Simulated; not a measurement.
# GeH6O (built from SMILES [H][H].[OH][GeH3]): search for a transition state

Is there a first-order saddle for this four-centre ligand exchange, which should form Ge1–H7, O2–H6 and break Ge1–O2, H6–H7, and which two structures does it connect?

Method: PBE0-D4, def2-SVP first, then def2-TZVP; program: unnamed code, Gaussian basis.

128 further runs of the same task are left out: 128 set aside as unsound or not needed.

## (1) The starting structure

The guess: 8 atoms, charge 0, spin multiplicity 1.

Atoms are counted from 1 here; the program's logs count them from 0.

Bond lengths: Ge1–O2 2.169 Å, Ge1–H3 1.499 Å, Ge1–H4 1.498 Å, Ge1–H5 1.515 Å, O2–H8 0.964 Å. Angles: O2–Ge1–H3 114.7°, O2–Ge1–H4 114.7°, O2–Ge1–H5 90.9°, H3–Ge1–H4 118.2°, H3–Ge1–H5 107.1°, H4–Ge1–H5 107.0°, Ge1–O2–H8 133.4°.

Coordinates:

```mol
GeH6O
  3D, bonds by distance, orders not assigned

  8  5  0  0  0  0  0  0  0  0999 V2000
   -0.4789    0.4885   -0.4998 Ge  0  0
    0.9141   -0.9606    0.3139 O   0  0
   -0.0653    1.9186   -0.3278 H   0  0
   -1.9243    0.1424   -0.3105 H   0  0
   -0.1093    0.0860   -1.9127 H   0  0
    0.3999   -0.3978    1.3479 H   0  0
   -0.2738    0.3010    1.4755 H   0  0
    1.5375   -1.5781   -0.0864 H   0  0
  1  2  8  0
  1  3  8  0
  1  4  8  0
  1  5  8  0
  2  8  8  0
M  END
```

Distances that are to change: Ge1–H7 1.99 Å, O2–H6 1.28 Å, Ge1–O2 2.17 Å, H6–H7 0.98 Å.

## (2) Relaxing the guess with the reacting distances held

File hold/in.yaml:

```yaml
crystal:
  periodic: [false, false, false]
  atoms:
    - {symbol: Ge, position_ang: [-0.478900, 0.488500, -0.499800]}
    - {symbol: O, position_ang: [0.914100, -0.960600, 0.313900]}
    - {symbol: H, position_ang: [-0.065300, 1.918600, -0.327800]}
    - {symbol: H, position_ang: [-1.924300, 0.142400, -0.310500]}
    - {symbol: H, position_ang: [-0.109300, 0.086000, -1.912700]}
    - {symbol: H, position_ang: [0.399900, -0.397800, 1.347900]}
    - {symbol: H, position_ang: [-0.273800, 0.301000, 1.475500]}
    - {symbol: H, position_ang: [1.537500, -1.578100, -0.086400]}
basis:
  gaussian: {orbitals: def2-SVP}
hamiltonian: {xc: pbe0, dispersion: d4}
relax: {f_tol: 0.08, max_steps: 120, escape_saddle: false, constraints: [{distance: [0, 6]}, {distance: [1, 5]}, {distance: [0, 1]}, {distance: [5, 6]}]}
```

Started as:

```bash
$ dft run in.yaml --threads 2 --pin off --events-out ev --progress --plain --max-ram 4352MiB
```

After this run come: Force constants to start from; Saddle search in the small basis; Saddle search in triple zeta; Checking the order of the point; Relaxing after a step of 0.30 Å one way along the mode; Relaxing after a step of 0.30 Å the other way along the mode.

What does the calculation give? Wanted: imaginary mode; barrier from the start side; barrier from the end side; energy of the step; pairs that change; zero-point energy at the saddle.

As calculated:

```
                       quantity                                                     value
                 imaginary mode                                                1338i cm⁻¹
    barrier from the start side                                                  1.906 eV
      barrier from the end side                                                  1.977 eV
             energy of the step                                                 -0.072 eV
              pairs that change  Ge1–H7 formed, O2–H6 formed, Ge1–O2 broken, H6–H7 broken
zero-point energy at the saddle                                                  1.359 eV
```

What this shows: The point has a single imaginary mode (1338i cm⁻¹), as a transition state must. Going downhill both ways gives the intended start and end. At PBE0-D4/def2-TZVP the electronic barrier is 1.906 eV, about 74 kT at 298 K, and the step runs 0.072 eV downhill. With so stiff a mode tunnelling counts: Wigner's rough correction is a factor of 2.7 at 298 K. A step off the saddle overshot and began above it in energy, so the link to its end is likely but not proven. Lower complexes than these ends may exist.

Cost: 136 of the runs behind this (inputs of 2 to 8 atoms) took 0.1 to 57 s of wall time each (median 1.7 s), on 2 threads of Arm Neoverse V2. Of these: PBE0-D4/def2-TZVPP (7 runs, 2 to 8 atoms), 0.1 to 2 s each; PBE0-D4/def2-TZVP relaxation (4 runs, 2 to 6 atoms), 0.15 to 4.6 s each; PBE0-D4/def2-SVP (2 runs, 8 atoms), 12 to 38 s each; PBE0-D4/def2-TZVP vibrational analysis (7 runs, 2 to 8 atoms), 0.2 to 52 s each; PBE0-D4/def2-TZVP (2 runs, 8 atoms), 51 to 57 s each. The times give a sense of scale, and aren't a controlled comparison. The hosts were shared with other jobs. The program was a development build.
